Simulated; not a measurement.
# Na2YC4: a trial structure relaxed, part 2 of 2

Aim: relax a trial structure of Na2YC4 and see where it ends.

DFT PBE, scalar-relativistic, plane waves, PAW. Earlier steps stand in the parts before.

**5. Coarse relaxation, continued**

The end of the coarse run is made exact in the group found at a tolerance of 0.06 Å and reduced to its primitive cell. The moments had died out, so spin is switched off.

Contents of input.yaml:

```yaml
crystal:
  lattice:
    - [-2.3671380669, 2.3671380669, 4.5494914013]
    - [2.3671380669, -2.3671380669, 4.5494914013]
    - [2.3671380669, 2.3671380669, -4.5494914013]
  atoms:
    - { symbol: Na, position: [0.6024477398, 0.6024477398, 0.0] }
    - { symbol: Na, position: [0.3975522602, 0.3975522602, 0.0] }
    - { symbol: "Y", position: [0.0, 0.0, 0.0] }
    - { symbol: C, position: [0.5, 0.5, 0.5] }
    - { symbol: C, position: [0.0, 0.0, 0.5] }
    - { symbol: C, position: [0.5, 0.0, 0.0] }
    - { symbol: C, position: [0.0, 0.5, 0.0] }
basis:
  ecutwfc: 420
kpoints:
  mp_grid: { grid: [6, 6, 6] }
hamiltonian:
  xc: pbe
scf:
  occupations: { method: gaussian, width: 0.1 }
  lower_state_search: "off"
output:
  forces: true
  stress: true
  eigenvalues: true
relax:
  adjacent_minimum: "off"
  f_tol: 0.04
  max_steps: 70
  cell: { stress_tol: 0.4 }
```

The run is started by

```sh
> dft run input.yaml --threads 1 --pin off --max-ram 2560MiB --backend cpu --events-out ev --progress --plain --runs-dir out
```

Output (excerpt; [...] marks lines left out):

```text
[...]
relax step  38: F+E_penalty+E_count = -7814.65524336 eV  Δ(F+E_penalty+E_count) = -4.301e-3 eV  max|allowed force component| = 7.725e-3 eV/Å  Δτ_max = 0.0000 Å  P = -0.018 GPa  Ω = 121.541 Å³  stress off target by 3.71e-2 GPa  SCF on the basis re-selected at this cell (its energy is not [...]
SCF converged after 6 iterations
Free energy (F): -7814.655243 eV
[...]
E sigma→0 (E₀):  -7814.641213 eV
[...]
    - { symbol: Na, position: [0.36362430473290297, 0.36362430473290297, -5.145480861451462e-33] }
    - { symbol: Y, position: [-1.787346227606392e-19, -1.787346227606397e-19, -2.6448995651761336e-34] }
    - { symbol: C, position: [0.5, 0.5, 0.5] }
    - { symbol: C, position: [-2.7755575615628914e-17, 0.0, 0.5] }
    - { symbol: C, position: [0.5, 0.0, -2.7755575615628914e-17] }
    - { symbol: C, position: [2.7755575615628914e-17, 0.5, 2.7755575615628914e-17] }
```

Wall time 2 min (1 thread of Intel Xeon 6975P-C (Granite Rapids), shared host); peak memory 0.79 GiB.

**6. Full relaxation**

The end of the coarse run is made exact in the group found at a tolerance of 0.06 Å and reduced to its primitive cell.

Contents of input.yaml:

```yaml
crystal:
  lattice:
    - [-1.6651565065, 1.6651565065, 10.9585295019]
    - [1.6651565065, -1.6651565065, 10.9585295019]
    - [1.6651565065, 1.6651565065, -10.9585295019]
  atoms:
    - { symbol: Na, position: [0.6363756953, 0.6363756953, 0.0] }
    - { symbol: Na, position: [0.3636243047, 0.3636243047, 0.0] }
    - { symbol: "Y", position: [0.0, 0.0, 0.0] }
    - { symbol: C, position: [0.5, 0.5, 0.5] }
    - { symbol: C, position: [0.0, 0.0, 0.5] }
    - { symbol: C, position: [0.5, 0.0, 0.0] }
    - { symbol: C, position: [0.0, 0.5, 0.0] }
basis:
  ecutwfc: 420
kpoints:
  mp_grid: { grid: [16, 16, 16] }
hamiltonian:
  xc: pbe
scf:
  occupations: { method: gaussian, width: 0.1 }
output:
  forces: true
  stress: true
  eigenvalues: true
relax:
  adjacent_minimum: "off"
  f_tol: 0.01
  max_steps: 80
  cell: { stress_tol: 0.05 }
```

The run is started by

```sh
> dft run input.yaml --threads 1 --pin off --max-ram 2560MiB --backend cpu --events-out ev --progress --plain --runs-dir out
```

Output:

```text
Warning: RAYON_NUM_THREADS=1 ignored (pool sized by the plan → 1); use --threads N
basis.fft_grid_basis auto: the FFT boxes are laid along the combinations [[1, 0, 1], [0, 1, 1], [0, 0, 1]] of the cell's own vectors, 3.330, 3.330 and 11.209 Å long. The dense box has 24×24×75 points. Along the cell's own vectors, as sized, it would have 75×75×75, 9.77 times as many. Of the 16 symmetry operations that the crystal satisfies within crystal.symmetry.tolerance (time reversal apart; of a slab, those that keep its plane) the dense box along the cell's own vectors carries 16, and the one as laid loses 12 of those. basis.fft_grid_basis: typed keeps the cell's own vectors: state it where this run's energies or levels are differenced outside the engine with another run's, or held beside a run that keeps those vectors.
[... 10 set-up lines as earlier in the session ...]
Crystal: 7 atoms, lattice volume = 121.541 Å³
Basis set: ecut = 420 eV, 2393 PW (Γ), FFT grids on a1+a3, a2+a3, a3, exchange–correlation on 48×48×150 points (8 copies of the dense FFT grid, shifted against one another)
Bands: 30, of which v1, the nominal top of the filled ones, is band 23 counted from 1 (22 counted from 0)
[... 1 set-up line as earlier in the session ...]
Space group: I4/mmm (ITA 139), of the structure as read, at distance tolerance 5.0e-5 Å
k-points: 349 of 4096
[... 7 set-up lines as earlier in the session ...]
Initial density: superposition of atomic densities (neutral atoms: chi_scale 0, normalization atom), corrected by the library's trained network
[... 2 set-up lines as earlier in the session ...]
SCF iter   1: F=—  HF=-7815.027333 eV  |F-HF|=—  |Δ(HF+E_count)|=         —  Δρ=7.19e-3  dr2=8.99e-2  ethr=1.77e-3  ⟨swp⟩=6.0  Hψ=44732  notcnv=0
preconditioner: auto → Kerker (q_TF=auto, 2.312 Å⁻¹)  [metal: Δε(μ)=0.005 eV  Ē_g=6.830 eV  σ=0.100 eV  W_gap=0.03  n_scr=24 (ndim 8)  ℏωp=14.4 eV  f_vac=0.000  D(μ)=3.48/eV (n_scr^D=22)]
SCF iter   2: F=—  HF=-7815.025630 eV  |F-HF|=—  |Δ(HF+E_count)|=   1.70e-3  Δρ=4.19e-3  dr2=3.18e-2  ethr=2.00e-4  ⟨swp⟩=1.0  Hψ=13262  notcnv=0  defer=2
SCF iter   3: F=—  HF=-7815.025683 eV  |F-HF|=—  |Δ(HF+E_count)|=   5.36e-5  Δρ=8.44e-4  dr2=3.87e-3  ethr=7.07e-5  ⟨swp⟩=1.5  Hψ=10129  notcnv=0  defer=2
SCF iter   4: F=—  HF=-7815.025247 eV  |F-HF|=—  |Δ(HF+E_count)|=   4.36e-4  Δρ=2.74e-4  dr2=1.84e-4  ethr=8.60e-6  ⟨swp⟩=2.0  Hψ=12157  notcnv=0  defer=2
SCF iter   5: F=—  HF=-7815.025234 eV  |F-HF|=—  |Δ(HF+E_count)|=   1.35e-5  Δρ=1.29e-4  dr2=2.82e-5  ethr=4.10e-7  ⟨swp⟩=2.0  Hψ=17163  notcnv=0  defer=2
SCF iter   6: F=—  HF=-7815.025140 eV  |F-HF|=—  |Δ(HF+E_count)|=   9.32e-5  Δρ=4.09e-5  dr2=4.69e-6  ethr=6.26e-8  ⟨swp⟩=2.0  Hψ=15399  notcnv=0  defer=7
SCF iter   7: F=—  HF=-7815.025140 eV  |F-HF|=—  |Δ(HF+E_count)|=   2.17e-7  Δρ=1.51e-5  dr2=6.28e-7  ethr=1.04e-8  ⟨swp⟩=2.1  Hψ=15172  notcnv=0  defer=11
SCF iter   8: F=-7815.025140 eV  HF=-7815.025140 eV  |F-HF|=7.36e-9  |Δ(HF+E_count)|=   6.71e-8  Δρ=3.43e-6  dr2=2.19e-8  ethr=2.22e-10  ⟨swp⟩=8.3  Hψ=39046  notcnv=0
SCF 1 converged in 8 iterations: F = -7815.025140 eV  dr2 = 2.19e-8
relax step   1: F+E_penalty+E_count = -7815.02514033 eV  Δ(F+E_penalty+E_count) = +0.000e0 eV  max|allowed force component| = 9.405e-2 eV/Å  Δτ_max = 0.0000 Å  P = -1.393 GPa  Ω = 121.541 Å³  (8 SCF iters, dr2 threshold 1.00e-7 eV, accepted)
Crystal: 7 atoms, lattice volume = 120.730 Å³
Basis set: ecut = 420 eV, 2377 PW (Γ), FFT grids on a1+a3, a2+a3, a3, exchange–correlation on 48×48×150 points (8 copies of the dense FFT grid, shifted against one another)
Initial density: handed on by an earlier stage of this run
Initial wavefunctions: those handed on with the density
iter 1 solved again at ethr=5.41e-5 eV; its pass at ethr=3.10e-3 eV (dr2=2.43e-2 eV) is discarded
SCF iter   1: F=—  HF=-7815.040032 eV  |F-HF|=—  |Δ(HF+E_count)|=         —  Δρ=2.10e-3  dr2=2.47e-2  ethr=5.41e-5  ⟨swp⟩=1.3  Hψ=43841  notcnv=0
preconditioner: auto → Kerker (q_TF=auto, 2.315 Å⁻¹)  [metal: Δε(μ)=0.005 eV  Ē_g=6.880 eV  σ=0.100 eV  W_gap=0.03  n_scr=24 (ndim 8)  ℏωp=14.5 eV  f_vac=0.000  D(μ)=3.47/eV (n_scr^D=22)]
SCF iter   2: F=—  HF=-7815.039222 eV  |F-HF|=—  |Δ(HF+E_count)|=   8.10e-4  Δρ=1.16e-3  dr2=7.91e-3  ethr=5.41e-5  ⟨swp⟩=1.0  Hψ=10470  notcnv=0
SCF iter   3: F=—  HF=-7815.038709 eV  |F-HF|=—  |Δ(HF+E_count)|=   5.13e-4  Δρ=1.59e-4  dr2=3.97e-5  ethr=1.76e-5  ⟨swp⟩=1.0  Hψ=10470  notcnv=0
SCF iter   4: F=—  HF=-7815.038644 eV  |F-HF|=—  |Δ(HF+E_count)|=   6.52e-5  Δρ=6.62e-5  dr2=7.06e-6  ethr=8.83e-8  ⟨swp⟩=2.4  Hψ=17664  notcnv=0
SCF iter   5: F=—  HF=-7815.038642 eV  |F-HF|=—  |Δ(HF+E_count)|=   1.71e-6  Δρ=1.82e-5  dr2=9.39e-7  ethr=1.57e-8  ⟨swp⟩=2.0  Hψ=17787  notcnv=0
SCF iter   6: F=-7815.038642 eV  HF=-7815.038642 eV  |F-HF|=1.55e-9  |Δ(HF+E_count)|=   2.74e-8  Δρ=6.09e-6  dr2=6.27e-8  ethr=1.56e-9  ⟨swp⟩=4.9  Hψ=33693  notcnv=0
SCF 2 converged in 6 iterations: F = -7815.038642 eV  dr2 = 6.27e-8
relax step   2: F+E_penalty+E_count = -7815.03864206 eV  Δ(F+E_penalty+E_count) = -1.350e-2 eV  max|allowed force component| = 1.786e-2 eV/Å  Δτ_max = 0.0300 Å  P = -0.522 GPa  Ω = 120.730 Å³  energy of the carried Pulay correction = +9.167e-4 eV  (6 SCF iters, dr2 threshold 7.00e-7 eV, accepted)
Crystal: 7 atoms, lattice volume = 120.282 Å³
iter 1 solved again at ethr=2.97e-5 eV; its pass at ethr=3.10e-3 eV (dr2=1.34e-2 eV) is discarded
SCF iter   1: F=—  HF=-7815.041471 eV  |F-HF|=—  |Δ(HF+E_count)|=         —  Δρ=8.96e-4  dr2=1.34e-2  ethr=2.97e-5  ⟨swp⟩=1.1  Hψ=41877  notcnv=0
preconditioner: auto → Kerker (q_TF=auto, 2.316 Å⁻¹)  [metal: Δε(μ)=0.004 eV  Ē_g=6.887 eV  σ=0.100 eV  W_gap=0.02  n_scr=24 (ndim 8)  ℏωp=14.5 eV  f_vac=0.000  D(μ)=3.64/eV (n_scr^D=24)]
SCF iter   2: F=—  HF=-7815.041137 eV  |F-HF|=—  |Δ(HF+E_count)|=   3.35e-4  Δρ=4.76e-4  dr2=3.78e-3  ethr=2.97e-5  ⟨swp⟩=1.0  Hψ=10470  notcnv=0
SCF iter   3: F=—  HF=-7815.040972 eV  |F-HF|=—  |Δ(HF+E_count)|=   1.65e-4  Δρ=1.27e-4  dr2=2.27e-5  ethr=8.40e-6  ⟨swp⟩=1.0  Hψ=10470  notcnv=0
SCF iter   4: F=—  HF=-7815.040920 eV  |F-HF|=—  |Δ(HF+E_count)|=   5.13e-5  Δρ=4.15e-5  dr2=3.87e-6  ethr=5.03e-8  ⟨swp⟩=2.8  Hψ=17660  notcnv=0
iter 5 did not close the SCF: its close was put off for the readings that it lacked (scf_convergence_deferred on its scf_iter line)
SCF iter   5: F=-7815.040920 eV  HF=-7815.040920 eV  |F-HF|=1.80e-7  |Δ(HF+E_count)|=   2.65e-7  Δρ=1.87e-5  dr2=6.69e-7  ethr=8.60e-9  ⟨swp⟩=2.0  Hψ=12564  notcnv=0
SCF iter   6: F=-7815.040920 eV  HF=-7815.040920 eV  |F-HF|=4.56e-8  |Δ(HF+E_count)|=   1.85e-8  Δρ=7.93e-6  dr2=9.80e-8  ethr=1.49e-9  ⟨swp⟩=2.2  Hψ=37465  notcnv=0
SCF 3 converged in 6 iterations: F = -7815.040920 eV  dr2 = 9.80e-8
relax step   3: F+E_penalty+E_count = -7815.04091992 eV  Δ(F+E_penalty+E_count) = -2.278e-3 eV  max|allowed force component| = 4.163e-3 eV/Å  Δτ_max = 0.0081 Å  P = +0.003 GPa  Ω = 120.282 Å³  energy of the carried Pulay correction = +1.426e-3 eV  (6 SCF iters, dr2 threshold 7.00e-7 eV, accepted)
Basis set: ecut = 420 eV, 2377 PW (Γ), FFT grids on a1+a3, a2+a3, a3, exchange–correlation on 48×48×160 points (8 copies of the dense FFT grid, shifted against one another)
Initial wavefunctions: pseudopotential atomic-orbital guess (no wavefunctions were taken with the density)
iter 1 solved again at ethr=2.80e-8 eV; its pass at ethr=3.10e-3 eV (dr2=1.26e-5 eV) is discarded
SCF iter   1: F=—  HF=-7815.039524 eV  |F-HF|=—  |Δ(HF+E_count)|=         —  Δρ=6.14e-5  dr2=1.40e-6  ethr=2.80e-8  ⟨swp⟩=3.5  Hψ=73793  notcnv=0
preconditioner: auto → Kerker (q_TF=auto, 2.316 Å⁻¹)  [metal: Δε(μ)=0.002 eV  Ē_g=6.866 eV  σ=0.100 eV  W_gap=0.01  n_scr=24 (ndim 8)  ℏωp=14.5 eV  f_vac=0.000  D(μ)=3.59/eV (n_scr^D=24)]
SCF iter   2: F=—  HF=-7815.039533 eV  |F-HF|=—  |Δ(HF+E_count)|=   9.50e-6  Δρ=3.20e-5  dr2=3.68e-7  ethr=3.12e-9  ⟨swp⟩=2.0  Hψ=15751  notcnv=0
SCF iter   3: F=—  HF=-7815.039541 eV  |F-HF|=—  |Δ(HF+E_count)|=   7.74e-6  Δρ=2.26e-6  dr2=1.24e-8  ethr=8.17e-10  ⟨swp⟩=2.0  Hψ=12282  notcnv=0
SCF iter   4: F=—  HF=-7815.039541 eV  |F-HF|=—  |Δ(HF+E_count)|=   1.03e-9  Δρ=9.26e-7  dr2=3.66e-9  ethr=2.75e-11  ⟨swp⟩=2.1  Hψ=13517  notcnv=0
SCF iter   5: F=—  HF=-7815.039541 eV  |F-HF|=—  |Δ(HF+E_count)|=  8.42e-10  Δρ=3.50e-7  dr2=3.97e-10  ethr=8.13e-12  ⟨swp⟩=2.0  Hψ=12842  notcnv=0
SCF iter   6: F=-7815.039541 eV  HF=-7815.039541 eV  |F-HF|=3.64e-12  |Δ(HF+E_count)|=  8.55e-11  Δρ=1.37e-7  dr2=1.52e-11  ethr=1.00e-12  ⟨swp⟩=4.2  Hψ=35123  notcnv=0
SCF 4 converged in 6 iterations: F = -7815.039541 eV  dr2 = 1.52e-11
relax step   4: F+E_penalty+E_count = -7815.03954084 eV  Δ(F+E_penalty+E_count) = +1.379e-3 eV  max|allowed force component| = 3.945e-3 eV/Å  Δτ_max = 0.0000 Å  P = -0.015 GPa  Ω = 120.282 Å³  stress off target by 2.55e-2 GPa  SCF on the basis re-selected at this cell (its energy is not comparable with the rows above)  (6 SCF iters)
basis re-selected at this cell: Δ(F+E_penalty+E_count) = +1.379e-3 eV, ΔP = -0.019 GPa vs the last step (what re-selecting the basis moved, of the pressure what is left beyond the Pulay correction that the steps carried, after the strain that the cell walked since its last selection, with what the two solves' SCF thresholds leave and, on support functions, any second-order correction that the steps lacked; it is no measure of the basis error at this ecutwfc). The dense FFT grid was sized anew with the basis: this SCF ran on 24×24×80 points, the steps before it on 24×24×75, so part of this shift can come from that change (see relax.cell in the input reference). This SCF's stress stands 2.55e-2 GPa from its target on what of the cell is left free (relax.cell.stress_tol is 5.00e-2 GPa) and its largest allowed force component is 3.95e-3 eV/Å (relax.f_tol is 1.00e-2 eV/Å): within both
SCF converged after 6 iterations
Free energy (F): -7815.039541 eV
Harris-Foulkes:  -7815.039541 eV  (|F-HF|=3.64e-12)
Internal energy: -7815.021610 eV  (E = F + TS)
E sigma→0 (E₀):  -7815.030575 eV
Entropy (-TS):   -0.017931 eV (-2.562 meV/atom)
Fermi energy:    6.157882 eV
--- Per-component energies (eV) ---
  E_band       = -582.729484
  E_kinetic    = 891.253441
  E_local      = -4394.927973  (includes V_loc(G=0)·N_el)
  E_nonlocal   = 389.736737
  E_hartree    = 1609.685869
  E_xc         = -440.005677
  E_vxc        = -532.932840  (∫ρ·V_xc dr)
  E_paw        = -3745.171961  (= ΣΔE_a)
  E_vpaw       = -155.230373  (= ΣTr[D̂ρ^β])
  E_aug_tail   = -0.000095  (compensation charges beyond the density's cutoff)
  E_ewald      = -2125.591952
  E_smearing   = -0.017931  (= −TS)
  E_closure    = 0.000000  (closes the sum)
  Σ components = -7815.039541   (vs F -7815.039541, Δ=0.00e0)
--- Forces (eV/Å), atoms counted from 1 ---
  atom   1  Na     0.00000000    -0.00000000    -0.00394534
  atom   2  Na     0.00000000     0.00000000     0.00394534
  atom   3  Y     -0.00000000     0.00000000     0.00000000
  atom   4  C     -0.00000000     0.00000000     0.00000000
  atom   5  C      0.00000000    -0.00000000     0.00000000
  atom   6  C      0.00000000     0.00000000     0.00000000
  atom   7  C     -0.00000000    -0.00000000     0.00000000
  max |Σ_I F_I| component: 5.42e-20 eV/Å
--- Stress (GPa, compression-positive) ---
       -0.025507       0.000000      -0.000000
        0.000000      -0.025507       0.000000
        0.000000       0.000000       0.004974
  P = ⅓ Tr σ = -0.0153 GPa (-0.153 kbar)
--- Band table (eV; the first three rows and the last of 349) ---
  k-point 0: bands = ["-46.3047", "-46.3047", "-36.9535", "-18.2249", "-18.2249", "-18.2249", "-18.2249", "-18.1928", "-18.1878", "-16.9601", "-16.6256", "-16.6256", "-12.7657", "-3.7600", "-3.7265", "-1.4444", "-0.7611", "-0.7611", "2.4100", "3.2751", "3.2751", "4.7830", "5.2525", "5.8745", "7.2534", "7.2534", "8.3610", "9.7797", "9.7797", "10.2008"]
  k-point 1: bands = ["-46.3045", "-46.3045", "-36.9492", "-18.2273", "-18.2273", "-18.2270", "-18.2270", "-18.1919", "-18.1871", "-16.9549", "-16.6490", "-16.6465", "-12.6837", "-4.1517", "-4.1233", "-1.3495", "-0.2255", "-0.2224", "2.5553", "2.8200", "3.3721", "4.8454", "5.3725", "5.9848", "7.0938", "7.1005", "8.4351", "9.3949", "9.5999", "10.7255"]
  k-point 2: bands = ["-46.3037", "-46.3037", "-36.9371", "-18.2340", "-18.2340", "-18.2330", "-18.2330", "-18.1895", "-18.1852", "-16.9399", "-16.7141", "-16.7054", "-12.4381", "-4.9130", "-4.8904", "-1.0608", "0.9595", "0.9670", "1.6551", "2.9745", "3.6615", "5.0246", "5.7208", "6.3089", "6.6814", "6.7042", "8.6513", "9.0376", "9.1410", "10.2156"]
  k-point 348: bands = ["-46.3047", "-46.3047", "-36.9535", "-18.2249", "-18.2249", "-18.2248", "-18.2248", "-18.1939", "-18.1867", "-16.9601", "-16.6256", "-16.6256", "-12.7657", "-3.7600", "-3.7264", "-1.4471", "-0.7611", "-0.7611", "2.4787", "3.2752", "3.2752", "4.3975", "5.5835", "5.8746", "7.2535", "7.2535", "8.7037", "9.6610", "9.7802", "9.7802"]
--- Relaxed structure (3 steps of the walk, 3 accepted, 1 SCFs on fresh bases) ---
  F+E_penalty+E_count = -7815.03954084 eV   max|allowed force component| = 3.945e-3 eV/Å   (the final SCF, on the basis selected at the relaxed cell)
  cell:  # Å, volume = 120.2821 Å³
    - [-1.653746316171232, 1.653746316171232, 10.995203542524125]
    - [1.653746316171232, -1.653746316171232, 10.995203542524125]
    - [1.653746316171232, 1.653746316171232, -10.995203542524125]
  atoms:
    - { symbol: Na, position: [0.6381126174495059, 0.6381126174495059, 3.7313439214728497e-34] }
    - { symbol: Na, position: [0.36188738255049424, 0.36188738255049424, 2.6233852230050533e-34] }
    - { symbol: Y, position: [4.522826523071187e-20, 4.522826523071225e-20, 3.307170174836808e-34] }
    - { symbol: C, position: [0.5, 0.5, 0.5] }
    - { symbol: C, position: [0.0, 0.0, 0.5] }
    - { symbol: C, position: [0.5, 0.0, 0.0] }
    - { symbol: C, position: [0.0, 0.5, 0.0] }
```

Wall time 2 min (1 thread of Intel Xeon 6975P-C (Granite Rapids), shared host); peak memory 1.1 GiB.

Step by step:

| step | energy from step 1 (eV/cell) | largest force component (eV/Å) | pressure (GPa) | volume (Å³) |
| --- | --- | --- | --- | --- |
| 1 | 0.0000 | 0.0940 | -1.39 | 121.54 |
| 2 | -0.0135 | 0.0179 | -0.52 | 120.73 |
| 3 | -0.0158 | 0.0042 | 0.00 | 120.28 |
| 4 | -0.0144 | 0.0039 | -0.02 | 120.28 |

Step 1 is the start. Step 4 repeats the geometry before it on a plane-wave basis chosen anew for that cell, so its energy need not be comparable with the rows above.

Lengths and angles in the start's conventional setting:

|  | before | after | change |
| --- | --- | --- | --- |
| a (Å) | 3.330 | 3.307 | -0.7 % |
| b (Å) | 3.330 | 3.307 | -0.7 % |
| c (Å) | 21.917 | 21.990 | +0.3 % |
| volume (Å³/atom) | 17.36 | 17.18 | -1.0 % |
| shortest distance (Å) | 1.665 | 1.654 | -0.7 % |
| space group (0.01 Å) | I4/mmm | I4/mmm | same |

Forces and stress were held to the start's 16 operations: a distortion of lower symmetry was not tested.

**7. Changed: ecutwfc 500 eV, dispersion d3bjatm**

Changes to input.yaml since step 6:

```diff
@@ -14,3 +14,3 @@
 basis:
-  ecutwfc: 420
+  ecutwfc: "500 eV"
 kpoints:
@@ -19,2 +19,3 @@
   xc: pbe
+  dispersion: d3bjatm
 scf:
@@ -23,4 +24,4 @@
   forces: true
+  eigenvalues: true
   stress: true
-  eigenvalues: true
 relax:
```

The run is started by

```sh
> dft run input.yaml --threads 1 --pin off --max-ram 2560MiB --backend cpu --events-out ev --progress --plain --runs-dir out
```

Output (excerpt; [...] marks lines left out):

```text
Warning: RAYON_NUM_THREADS=1 ignored (pool sized by the plan → 1); use --threads N
[...]
[... 5 set-up lines as earlier in the session ...]
[...]
Crystal: 7 atoms, lattice volume = 121.541 Å³
[...]
  atoms:
    - { symbol: Na, position: [0.6379691283470637, 0.6379691283470637, 3.1752388289276685e-34] }
    - { symbol: Na, position: [0.3620308716529365, 0.3620308716529365, 1.6955063045046596e-34] }
    - { symbol: Y, position: [-2.8267665769193505e-21, -2.8267665769189777e-21, 5.5048505896141926e-34] }
    - { symbol: C, position: [0.5, 0.5, 0.5] }
    - { symbol: C, position: [-5.551115123125783e-17, -5.551115123125783e-17, 0.5] }
    - { symbol: C, position: [0.5, 5.551115123125783e-17, 0.0] }
    - { symbol: C, position: [5.551115123125783e-17, 0.5, 0.0] }
```

It took 3.3 min on 1 thread of Intel Xeon 6975P-C (Granite Rapids), shared host; peak memory 1.4 GiB.

```tsv
run	ending	energy change	pressure (GPa)	gap (eV)	force (eV/Å)	cycles	time
step 6	converged	0	0.0	0.00	0.00	-	2 min
variant	converged	-170.2 meV/atom (dispersion and other settings together)	0.0	0.00	0.00	-	3.3 min
```

Changing the cutoff and dispersion term moves the energy by -170.2 meV/atom, and the final volume goes from 120.28 to 116.85 Å³. Cost: 3.3 min against 2 min.

**8. What came out**

What follows sums up all 2 parts. Changes of volume or cell count from the first structure of part 1.

```
                              quantity                                                                       value
symmetry at the end (tolerance 0.05 Å)                                                space group I4/mmm (No. 139)
                     conventional cell  a = 3.307 Å, b = 3.307 Å, c = 21.990 Å, α = 90.00°, β = 90.00°, γ = 90.00°
                                volume                                                               17.18 Å³/atom
              energy over the elements                                                               +1.46 eV/atom
                       gap on the mesh                                                                none (metal)
```

The space group I4/mmm (No. 139) is kept, and the volume per atom shrinks by 13.7 % from the first guess. With a positive formation energy it can't be a ground state. No finished test with a distortion of lower symmetry is shown, so the end may be a saddle point. Other magnetic orders were not searched.
